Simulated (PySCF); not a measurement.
# C₃H₇NOSi: core binding energies at several levels of theory

How much do the core binding energies of C₃H₇NOSi (`CO[SiH2]CC#N`) depend on the level of theory, and what does each level cost?

Programs: PySCF 2.14.0, with density-fitted response routines of our own. Each step states its level of theory. These are calculated values for one molecule in the gas phase, unless marked as measured. Atoms are numbered from 0 throughout.

## 1. The starting structure

13 atoms, charge 0, multiplicity 1; geometry from: GFN2-xTB. The atoms were then displaced at random by about 0.01 Å, so the start is not that level's minimum.

Bonds of the start (Å): C0–O1 1.43, O1–Si2 1.63, Si2–C3 1.87, C3–C4 1.46, C4–N5 1.14, C0–H6 1.10, C0–H7 1.07, C0–H8 1.06, Si2–H9 1.48, Si2–H10 1.45, C3–H11 1.10, C3–H12 1.10.

## 2. Geometry optimisation at PBE0-D3(BJ)/def2-SVP

The job: settings as JSON, then the geometry in Å.

```
{"job": {"xc": "PBE0", "basis": "def2-SVP", "d3": "d3bj", "grid": 1, "shake": 0.01, "kind": "geom"}, "charge": 0, "multiplicity": 1}
C      2.472910    -0.167840     0.009850
O      1.129350     0.314460     0.002810
Si    -0.251030    -0.553280    -0.013130
C     -1.493280     0.850100    -0.005560
C     -2.840450     0.285550    -0.021080
N     -3.884680    -0.174260    -0.018930
H      3.123430     0.722370     0.009310
H      2.663780    -0.745040     0.885920
H      2.649460    -0.740710    -0.862650
H     -0.360020    -1.394470     1.198470
H     -0.359100    -1.381130    -1.198670
H     -1.408760     1.472410     0.892400
H     -1.435800     1.494960    -0.889070
```

Run with:

```sh
> OMP_NUM_THREADS=1 python probes_run.py task.json out
```

The driver reads the jobs from task.json and runs them one after another.

What it wrote:

```text
step   0  E = -537.32384978  max force = 0.041576
step   1  E = -537.33100669  max force = 0.008973
step   2  E = -537.33158005  max force = 0.002081
step   3  E = -537.33161329  max force = 0.000622
step   4  E = -537.33161659  max force = 0.000381
optimisation converged
```

Wall time 26 s (1 thread of Arm Neoverse V1, shared host); peak memory 0.51 GiB.

Step by step:

| step | energy from step 0 (eV) | largest force component (eV/Å) |
| --- | --- | --- |
| 0 | 0.0000 | 2.1379 |
| 1 | -0.1947 | 0.4614 |
| 2 | -0.2104 | 0.1070 |
| 3 | -0.2113 | 0.0320 |
| 4 | -0.2113 | 0.0196 |

Close pairs (by a distance rule), those that changed most:

| bond | before (Å) | after (Å) | change (Å) |
| --- | --- | --- | --- |
| C0–H8 | 1.059 | 1.105 | +0.046 |
| Si2–H10 | 1.450 | 1.493 | +0.043 |
| C0–H7 | 1.066 | 1.105 | +0.039 |
| O1–Si2 | 1.631 | 1.659 | +0.028 |
| C0–O1 | 1.428 | 1.401 | -0.026 |
| Si2–C3 | 1.874 | 1.892 | +0.018 |
| C4–N5 | 1.141 | 1.158 | +0.017 |
| Si2–H9 | 1.479 | 1.493 | +0.014 |

The end geometry stands in the next job.

| at the end point | value |
| --- | --- |
| point group (found at 0.08 Å tolerance) | Cs |
| rotational constants (GHz, main isotopes) | 14.484, 1.135, 1.081 |
| dipole moment (D) | 4.51 |

## 3. Core-electron binding energies: SCAN, X2C

The job: settings as JSON, then the geometry in Å.

```
{"job": {"kind": "xps"}, "charge": 0, "multiplicity": 1}
C      2.531843    -0.261499    -0.145566
O      1.247935     0.300136    -0.131875
Si    -0.180019    -0.543610    -0.133154
C     -1.497581     0.814509    -0.135559
C     -2.840301     0.274617    -0.119875
N     -3.899442    -0.194143    -0.108243
H      3.271807     0.552560    -0.151017
H      2.719275    -0.886445     0.746389
H      2.701959    -0.882938    -1.043336
H     -0.322808    -1.391006     1.087882
H     -0.316600    -1.392941    -1.353638
H     -1.338207     1.457217     0.745453
H     -1.353795     1.442010    -1.030076
```

Level: delta-SCF UKS SCAN, pcX-2 on the ionised atom, pcseg-1 elsewhere, spin-free X2C.

What it wrote:

```text
ground state, core basis on atom 0 (C), 154 functions
  cycle   1  E = -538.40958072  |g| = 7.31e-01
  cycle   2  E = -538.00607001  |g| = 1.55e+00
  cycle   3  E = -538.50567183  |g| = 2.67e-01
  cycle   4  E = -538.51910549  |g| = 1.35e-01
  cycle   5  E = -538.52278866  |g| = 4.42e-02
  cycle   6  E = -538.52323644  |g| = 7.14e-03
  cycle   7  E = -538.52324739  |g| = 2.15e-03
  cycle   8  E = -538.52325127  |g| = 6.52e-04
  cycle   9  E = -538.52325101  |g| = 1.03e-04
  E(ground) = -538.56640932 Eh
hole in C 1s of atom 0
  cycle   1  E = -527.21395551  |g| = 1.49e+00
  cycle   2  E = -524.35931012  |g| = 2.45e+00
  cycle   3  E = -527.22404959  |g| = 1.05e+00
  cycle   4  E = -527.66392191  |g| = 4.86e-01
  cycle   5  E = -527.71505476  |g| = 3.15e-01
  cycle   6  E = -527.74471119  |g| = 2.04e-01
  cycle   7  E = -527.76204061  |g| = 2.32e-02
  cycle   8  E = -527.76230021  |g| = 8.58e-03
  cycle   9  E = -527.76234749  |g| = 2.53e-03
  cycle  10  E = -527.76235091  |g| = 1.54e-03
  cycle  11  E = -527.76235201  |g| = 6.87e-04
  cycle  12  E = -527.76235271  |g| = 2.55e-04
  E(ion) = -527.80446978 Eh   <S^2> = 0.7716   hole on atom = 1.000   binding energy = 292.847 eV
ground state, core basis on atom 1 (O), 154 functions
  cycle   1  E = -538.55601295  |g| = 9.82e-02
  cycle   2  E = -538.55535591  |g| = 7.22e-02
  cycle   3  E = -538.55567428  |g| = 6.07e-02
  cycle   4  E = -538.55630386  |g| = 7.70e-03
  cycle   5  E = -538.55631521  |g| = 4.27e-03
  cycle   6  E = -538.55632085  |g| = 6.34e-04
  cycle   7  E = -538.55631979  |g| = 8.37e-05
  E(ground) = -538.59651319 Eh
hole in O 1s of atom 1
  cycle   1  E = -517.93680056  |g| = 2.23e+00
  cycle   2  E = -515.99401361  |g| = 2.67e+00
  cycle   3  E = -518.34083503  |g| = 8.74e-01
  cycle   4  E = -518.55046296  |g| = 6.62e-01
  cycle   5  E = -518.66290053  |g| = 4.61e-01
  cycle   6  E = -518.76422163  |g| = 5.40e-02
  cycle   7  E = -518.76532781  |g| = 1.12e-02
  cycle   8  E = -518.76537738  |g| = 5.08e-03
  cycle   9  E = -518.76539167  |g| = 1.23e-03
  cycle  10  E = -518.76539171  |g| = 5.05e-04
  cycle  11  E = -518.76539151  |g| = 1.86e-04
  E(ion) = -518.80542325 Eh   <S^2> = 0.7618   hole on atom = 1.000   binding energy = 538.543 eV
ground state, core basis on atom 2 (Si), 165 functions
  cycle   1  E = -538.62314615  |g| = 2.96e-01
  cycle   2  E = -538.62124392  |g| = 1.31e-01
  cycle   3  E = -538.61920123  |g| = 1.63e-01
  cycle   4  E = -538.62410151  |g| = 1.85e-02
  cycle   5  E = -538.62413300  |g| = 1.18e-02
  cycle   6  E = -538.62416437  |g| = 1.30e-03
  cycle   7  E = -538.62416581  |g| = 2.34e-04
  E(ground) = -538.62607959 Eh
hole in Si 1s of atom 2
  cycle   1  E = -469.66025574  |g| = 4.35e+00
  cycle   2  E = -469.52511419  |g| = 2.26e+00
  cycle   3  E = -469.96962396  |g| = 1.19e+00
  cycle   4  E = -470.43358113  |g| = 7.71e-01
  cycle   5  E = -470.65764930  |g| = 3.48e-01
  cycle   6  E = -470.71147220  |g| = 1.08e-01
  cycle   7  E = -470.71525393  |g| = 4.57e-02
  cycle   8  E = -470.71612857  |g| = 6.92e-03
  cycle   9  E = -470.71614836  |g| = 2.70e-03
  cycle  10  E = -470.71615203  |g| = 6.48e-04
  cycle  11  E = -470.71615185  |g| = 1.96e-04
  E(ion) = -470.72509407 Eh   <S^2> = 0.7523   hole on atom = 1.000   binding energy = 1847.680 eV
hole in Si 2p of atom 2
  cycle   1  E = -534.32157146  |g| = 1.24e+00
  cycle   2  E = -534.11666705  |g| = 1.18e+00
  cycle   3  E = -534.51659661  |g| = 5.20e-01
  cycle   4  E = -534.60564439  |g| = 2.89e-01
  cycle   5  E = -534.63818786  |g| = 1.11e-01
  cycle   6  E = -534.64278159  |g| = 4.87e-02
  cycle   7  E = -534.64378697  |g| = 7.79e-03
  cycle   8  E = -534.64381135  |g| = 2.79e-03
  cycle   9  E = -534.64381550  |g| = 5.89e-04
  cycle  10  E = -534.64381616  |g| = 2.30e-04
  E(ion) = -534.65572308 Eh   <S^2> = 0.7515   hole on atom = 1.003   binding energy = 108.039 eV
  2p3/2 = 107.801 eV   2p1/2 = 108.425 eV
ground state, core basis on atom 3 (C), 154 functions
  cycle   1  E = -538.52290308  |g| = 6.40e-02
  cycle   2  E = -538.52271816  |g| = 4.46e-02
  cycle   3  E = -538.52279961  |g| = 4.14e-02
  cycle   4  E = -538.52308484  |g| = 1.75e-02
  cycle   5  E = -538.52315277  |g| = 4.40e-03
  cycle   6  E = -538.52315810  |g| = 5.27e-04
  cycle   7  E = -538.52315718  |g| = 1.31e-04
  E(ground) = -538.56727721 Eh
hole in C 1s of atom 3
  cycle   1  E = -527.23136651  |g| = 1.51e+00
  cycle   2  E = -526.06339138  |g| = 2.12e+00
  cycle   3  E = -527.39025926  |g| = 9.37e-01
  cycle   4  E = -527.66010033  |g| = 5.50e-01
  cycle   5  E = -527.79520946  |g| = 9.09e-02
  cycle   6  E = -527.79807828  |g| = 3.71e-02
  cycle   7  E = -527.79856047  |g| = 1.70e-02
  cycle   8  E = -527.79867637  |g| = 5.24e-03
  cycle   9  E = -527.79869610  |g| = 2.03e-03
  cycle  10  E = -527.79870504  |g| = 1.40e-03
  cycle  11  E = -527.79870722  |g| = 7.20e-04
  cycle  12  E = -527.79870958  |g| = 3.65e-04
  E(ion) = -527.84081893 Eh   <S^2> = 0.7683   hole on atom = 1.000   binding energy = 291.882 eV
ground state, core basis on atom 4 (C), 154 functions
  cycle   1  E = -538.52664672  |g| = 5.88e-02
  cycle   2  E = -538.52642059  |g| = 3.73e-02
  cycle   3  E = -538.52595683  |g| = 5.87e-02
  cycle   4  E = -538.52670678  |g| = 9.79e-03
  cycle   5  E = -538.52672950  |g| = 9.38e-04
  cycle   6  E = -538.52673064  |g| = 4.61e-04
  E(ground) = -538.57281913 Eh
hole in C 1s of atom 4
  cycle   1  E = -527.24253068  |g| = 1.50e+00
  cycle   2  E = -520.55721599  |g| = 2.92e+00
  cycle   3  E = -522.39677094  |g| = 2.28e+00
  cycle   4  E = -527.55516845  |g| = 7.34e-01
  cycle   5  E = -527.62222144  |g| = 6.00e-01
  cycle   6  E = -527.77582866  |g| = 1.30e-01
  cycle   7  E = -527.78471478  |g| = 3.81e-02
  cycle   8  E = -527.78559882  |g| = 1.41e-02
  cycle   9  E = -527.78575137  |g| = 7.76e-03
  cycle  10  E = -527.78583377  |g| = 4.03e-03
  cycle  11  E = -527.78587842  |g| = 2.98e-03
  cycle  12  E = -527.78589954  |g| = 1.39e-03
  cycle  13  E = -527.78590076  |g| = 3.48e-04
  E(ion) = -527.82943607 Eh   <S^2> = 0.8194   hole on atom = 1.000   binding energy = 292.342 eV
ground state, core basis on atom 5 (N), 154 functions
  cycle   1  E = -538.53618323  |g| = 7.47e-02
  cycle   2  E = -538.53545733  |g| = 6.29e-02
  cycle   3  E = -538.53489218  |g| = 8.07e-02
  cycle   4  E = -538.53629282  |g| = 7.68e-03
  cycle   5  E = -538.53630555  |g| = 6.78e-04
  cycle   6  E = -538.53630873  |g| = 2.93e-04
  E(ground) = -538.57883529 Eh
hole in N 1s of atom 5
  cycle   1  E = -522.95356888  |g| = 1.84e+00
  cycle   2  E = -516.87535278  |g| = 2.97e+00
  cycle   3  E = -521.26648879  |g| = 1.94e+00
  cycle   4  E = -523.58785073  |g| = 3.34e-01
  cycle   5  E = -523.64015431  |g| = 1.76e-01
  cycle   6  E = -523.65252631  |g| = 8.77e-02
  cycle   7  E = -523.65618243  |g| = 2.36e-02
  cycle   8  E = -523.65641473  |g| = 1.29e-02
  cycle   9  E = -523.65650699  |g| = 4.60e-03
  cycle  10  E = -523.65653805  |g| = 2.81e-03
  cycle  11  E = -523.65654582  |g| = 2.05e-03
  cycle  12  E = -523.65654913  |g| = 4.18e-04
  E(ion) = -523.69839141 Eh   <S^2> = 0.8096   hole on atom = 1.000   binding energy = 404.918 eV
```

Run time: 42 s. Hardware: 1 thread of Arm Neoverse V1, shared host; peak memory 0.61 GiB.

The holes in one table. −ε is the ground-state orbital energy:

| hole | stands for | environment | ΔSCF (eV; 2p as the shell's mean) | −ε (eV) | ⟨S²⟩ |
| --- | --- | --- | --- | --- | --- |
| C1s on C0 | C0 | methyl carbon bonded to O | 292.85 | 275.4 | 0.772 |
| O1s on O1 | O1 | oxygen bonded to C, Si | 538.54 | 517.1 | 0.762 |
| Si1s on Si2 | Si2 | silicon bonded to C, O, 2 H | 1847.68 | 1794.4 | 0.752 |
| Si2p on Si2 | Si2 | silicon bonded to C, O, 2 H | 108.01 | 97.1 | 0.752 |
| C1s on C3 | C3 | sp3 CH2 bonded to Si, α to a nitrile | 291.88 | 274.9 | 0.768 |
| C1s on C4 | C4 | nitrile carbon | 292.34 | 274.7 | 0.819 |
| N1s on N5 | N5 | nitrile nitrogen | 404.92 | 385.8 | 0.810 |

With the spin-orbit splitting: Si2 2p3/2 107.80, 2p1/2 108.43 eV. The table gives each 2p level as the mean over the whole 2p shell (two parts 2p3/2, one part 2p1/2), which differs a little from the single hole in the log.

## 4. Core holes by ΔSCF: B3LYP, X2C

Settings changed since step 3:

```diff
@@ -1,2 +1,2 @@
-{"job": {"kind": "xps"}, "charge": 0, "multiplicity": 1}
+{"job": {"kind": "xps", "xc": "B3LYP"}, "charge": 0, "multiplicity": 1}
 C      2.531843    -0.261499    -0.145566
```

With the program's defaults for keys left out, this is: delta-SCF UKS B3LYP, pcX-2 on the ionised atom, pcseg-1 elsewhere, spin-free X2C.

What it wrote:

```text
ground state, core basis on atom 0 (C), 154 functions
  cycle   1  E = -538.56309853  |g| = 7.37e-01
  cycle   2  E = -538.22457160  |g| = 1.48e+00
  cycle   3  E = -538.66866706  |g| = 1.87e-01
  cycle   4  E = -538.67411646  |g| = 1.09e-01
  cycle   5  E = -538.67653411  |g| = 2.49e-02
  cycle   6  E = -538.67667556  |g| = 3.97e-03
  cycle   7  E = -538.67668164  |g| = 9.84e-04
  cycle   8  E = -538.67668024  |g| = 1.80e-04
  E(ground) = -538.67656333 Eh
hole in C 1s of atom 0
  cycle   1  E = -527.37060212  |g| = 1.50e+00
  cycle   2  E = -524.83128438  |g| = 2.43e+00
  cycle   3  E = -527.58088576  |g| = 8.34e-01
  cycle   4  E = -527.83548700  |g| = 4.39e-01
  cycle   5  E = -527.89197545  |g| = 2.11e-01
  cycle   6  E = -527.90495168  |g| = 1.36e-01
  cycle   7  E = -527.91247937  |g| = 1.53e-02
  cycle   8  E = -527.91258809  |g| = 4.27e-03
  cycle   9  E = -527.91260006  |g| = 1.21e-03
  cycle  10  E = -527.91260098  |g| = 6.46e-04
  cycle  11  E = -527.91260136  |g| = 2.38e-04
  E(ion) = -527.91236565 Eh   <S^2> = 0.7610   hole on atom = 1.000   binding energy = 292.909 eV
ground state, core basis on atom 1 (O), 154 functions
  cycle   1  E = -538.70779058  |g| = 6.89e-02
  cycle   2  E = -538.70753938  |g| = 4.91e-02
  cycle   3  E = -538.70773377  |g| = 3.60e-02
  cycle   4  E = -538.70794560  |g| = 3.32e-03
  cycle   5  E = -538.70794867  |g| = 2.01e-03
  cycle   6  E = -538.70795014  |g| = 1.59e-04
  E(ground) = -538.70718796 Eh
hole in O 1s of atom 1
  cycle   1  E = -518.10533956  |g| = 2.24e+00
  cycle   2  E = -517.71091018  |g| = 2.19e+00
  cycle   3  E = -518.88838912  |g| = 3.43e-01
  cycle   4  E = -518.89556899  |g| = 2.63e-01
  cycle   5  E = -518.92416015  |g| = 7.61e-02
  cycle   6  E = -518.92658178  |g| = 1.20e-02
  cycle   7  E = -518.92666083  |g| = 2.12e-03
  cycle   8  E = -518.92666287  |g| = 8.82e-04
  cycle   9  E = -518.92666321  |g| = 2.90e-04
  E(ion) = -518.92574882 Eh   <S^2> = 0.7568   hole on atom = 1.000   binding energy = 538.280 eV
ground state, core basis on atom 2 (Si), 165 functions
  cycle   1  E = -538.74960569  |g| = 1.73e-01
  cycle   2  E = -538.74911945  |g| = 8.45e-02
  cycle   3  E = -538.74922060  |g| = 7.49e-02
  cycle   4  E = -538.75021169  |g| = 1.35e-02
  cycle   5  E = -538.75023575  |g| = 6.72e-03
  cycle   6  E = -538.75024522  |g| = 6.79e-04
  cycle   7  E = -538.75024573  |g| = 9.08e-05
  E(ground) = -538.75007251 Eh
hole in Si 1s of atom 2
  cycle   1  E = -469.82516535  |g| = 4.39e+00
  cycle   2  E = -470.08025346  |g| = 2.06e+00
  cycle   3  E = -470.57696934  |g| = 8.27e-01
  cycle   4  E = -470.76668011  |g| = 5.50e-01
  cycle   5  E = -470.87797440  |g| = 2.08e-01
  cycle   6  E = -470.89628593  |g| = 6.39e-02
  cycle   7  E = -470.89786183  |g| = 1.43e-02
  cycle   8  E = -470.89794723  |g| = 3.27e-03
  cycle   9  E = -470.89795307  |g| = 5.53e-04
  cycle  10  E = -470.89795230  |g| = 1.84e-04
  E(ion) = -470.89775950 Eh   <S^2> = 0.7518   hole on atom = 1.000   binding energy = 1846.355 eV
hole in Si 2p of atom 2
  cycle   1  E = -534.45605717  |g| = 1.23e+00
  cycle   2  E = -534.42384359  |g| = 1.04e+00
  cycle   3  E = -534.72504716  |g| = 3.56e-01
  cycle   4  E = -534.76517447  |g| = 1.91e-01
  cycle   5  E = -534.77869058  |g| = 7.06e-02
  cycle   6  E = -534.78060660  |g| = 2.65e-02
  cycle   7  E = -534.78090298  |g| = 3.12e-03
  cycle   8  E = -534.78090761  |g| = 6.82e-04
  cycle   9  E = -534.78090842  |g| = 2.62e-04
  E(ion) = -534.78069383 Eh   <S^2> = 0.7519   hole on atom = 1.002   binding energy = 108.012 eV
  2p3/2 = 107.777 eV   2p1/2 = 108.397 eV
ground state, core basis on atom 3 (C), 154 functions
  cycle   1  E = -538.67607824  |g| = 4.63e-02
  cycle   2  E = -538.67593815  |g| = 3.55e-02
  cycle   3  E = -538.67600869  |g| = 3.14e-02
  cycle   4  E = -538.67619872  |g| = 9.84e-03
  cycle   5  E = -538.67621962  |g| = 1.91e-03
  cycle   6  E = -538.67622000  |g| = 2.85e-04
  E(ground) = -538.67629456 Eh
hole in C 1s of atom 3
  cycle   1  E = -527.39011050  |g| = 1.52e+00
  cycle   2  E = -526.62819560  |g| = 1.90e+00
  cycle   3  E = -527.73018919  |g| = 7.10e-01
  cycle   4  E = -527.84705598  |g| = 4.84e-01
  cycle   5  E = -527.94775529  |g| = 5.35e-02
  cycle   6  E = -527.94890729  |g| = 1.88e-02
  cycle   7  E = -527.94904410  |g| = 7.24e-03
  cycle   8  E = -527.94906468  |g| = 1.84e-03
  cycle   9  E = -527.94906623  |g| = 5.69e-04
  cycle  10  E = -527.94906735  |g| = 3.41e-04
  E(ion) = -527.94923801 Eh   <S^2> = 0.7591   hole on atom = 1.000   binding energy = 291.898 eV
ground state, core basis on atom 4 (C), 154 functions
  cycle   1  E = -538.68105664  |g| = 4.68e-02
  cycle   2  E = -538.68083572  |g| = 4.00e-02
  cycle   3  E = -538.68091255  |g| = 3.49e-02
  cycle   4  E = -538.68115428  |g| = 8.24e-03
  cycle   5  E = -538.68117042  |g| = 8.81e-04
  cycle   6  E = -538.68117059  |g| = 2.41e-04
  E(ground) = -538.68132345 Eh
hole in C 1s of atom 4
  cycle   1  E = -527.39747334  |g| = 1.51e+00
  cycle   2  E = -520.80736629  |g| = 2.92e+00
  cycle   3  E = -526.10212048  |g| = 1.90e+00
  cycle   4  E = -527.80033423  |g| = 4.99e-01
  cycle   5  E = -527.81434172  |g| = 4.97e-01
  cycle   6  E = -527.92598455  |g| = 9.55e-02
  cycle   7  E = -527.92958602  |g| = 3.86e-02
  cycle   8  E = -527.93020467  |g| = 8.12e-03
  cycle   9  E = -527.93027045  |g| = 3.40e-03
  cycle  10  E = -527.93029406  |g| = 2.22e-03
  cycle  11  E = -527.93031191  |g| = 8.78e-04
  cycle  12  E = -527.93031406  |g| = 2.77e-04
  E(ion) = -527.93052482 Eh   <S^2> = 0.7810   hole on atom = 1.000   binding energy = 292.544 eV
ground state, core basis on atom 5 (N), 154 functions
  cycle   1  E = -538.68821918  |g| = 5.90e-02
  cycle   2  E = -538.68716447  |g| = 7.70e-02
  cycle   3  E = -538.68809451  |g| = 3.85e-02
  cycle   4  E = -538.68840769  |g| = 1.26e-03
  cycle   5  E = -538.68840903  |g| = 2.65e-04
  E(ground) = -538.68846520 Eh
hole in N 1s of atom 5
  cycle   1  E = -523.11180120  |g| = 1.85e+00
  cycle   2  E = -517.27706429  |g| = 3.03e+00
  cycle   3  E = -522.81195125  |g| = 1.41e+00
  cycle   4  E = -523.66952782  |g| = 5.46e-01
  cycle   5  E = -523.76175704  |g| = 3.28e-01
  cycle   6  E = -523.80204451  |g| = 6.40e-02
  cycle   7  E = -523.80377584  |g| = 3.40e-02
  cycle   8  E = -523.80420955  |g| = 7.96e-03
  cycle   9  E = -523.80425539  |g| = 2.92e-03
  cycle  10  E = -523.80426493  |g| = 1.65e-03
  cycle  11  E = -523.80426828  |g| = 7.11e-04
  cycle  12  E = -523.80426947  |g| = 3.99e-04
  E(ion) = -523.80439185 Eh   <S^2> = 0.7742   hole on atom = 1.000   binding energy = 405.016 eV
```

It took 52 s on 1 thread of Arm Neoverse V1, shared host; peak memory 0.63 GiB.

The holes in one table. −ε is the ground-state orbital energy:

| hole | stands for | environment | ΔSCF (eV; 2p as the shell's mean) | −ε (eV) | ⟨S²⟩ |
| --- | --- | --- | --- | --- | --- |
| C1s on C0 | C0 | methyl carbon bonded to O | 292.91 | 278.8 | 0.761 |
| O1s on O1 | O1 | oxygen bonded to C, Si | 538.28 | 521.2 | 0.757 |
| Si1s on Si2 | Si2 | silicon bonded to C, O, 2 H | 1846.36 | 1803.9 | 0.752 |
| Si2p on Si2 | Si2 | silicon bonded to C, O, 2 H | 107.98 | 99.7 | 0.752 |
| C1s on C3 | C3 | sp3 CH2 bonded to Si, α to a nitrile | 291.90 | 278.2 | 0.759 |
| C1s on C4 | C4 | nitrile carbon | 292.54 | 278.1 | 0.781 |
| N1s on N5 | N5 | nitrile nitrogen | 405.02 | 389.7 | 0.774 |

With the spin-orbit splitting: Si2 2p3/2 107.78, 2p1/2 108.40 eV. The table gives each 2p level as the mean over the whole 2p shell (two parts 2p3/2, one part 2p1/2), which differs a little from the single hole in the log.

(Part 1 of 4 ends here.)
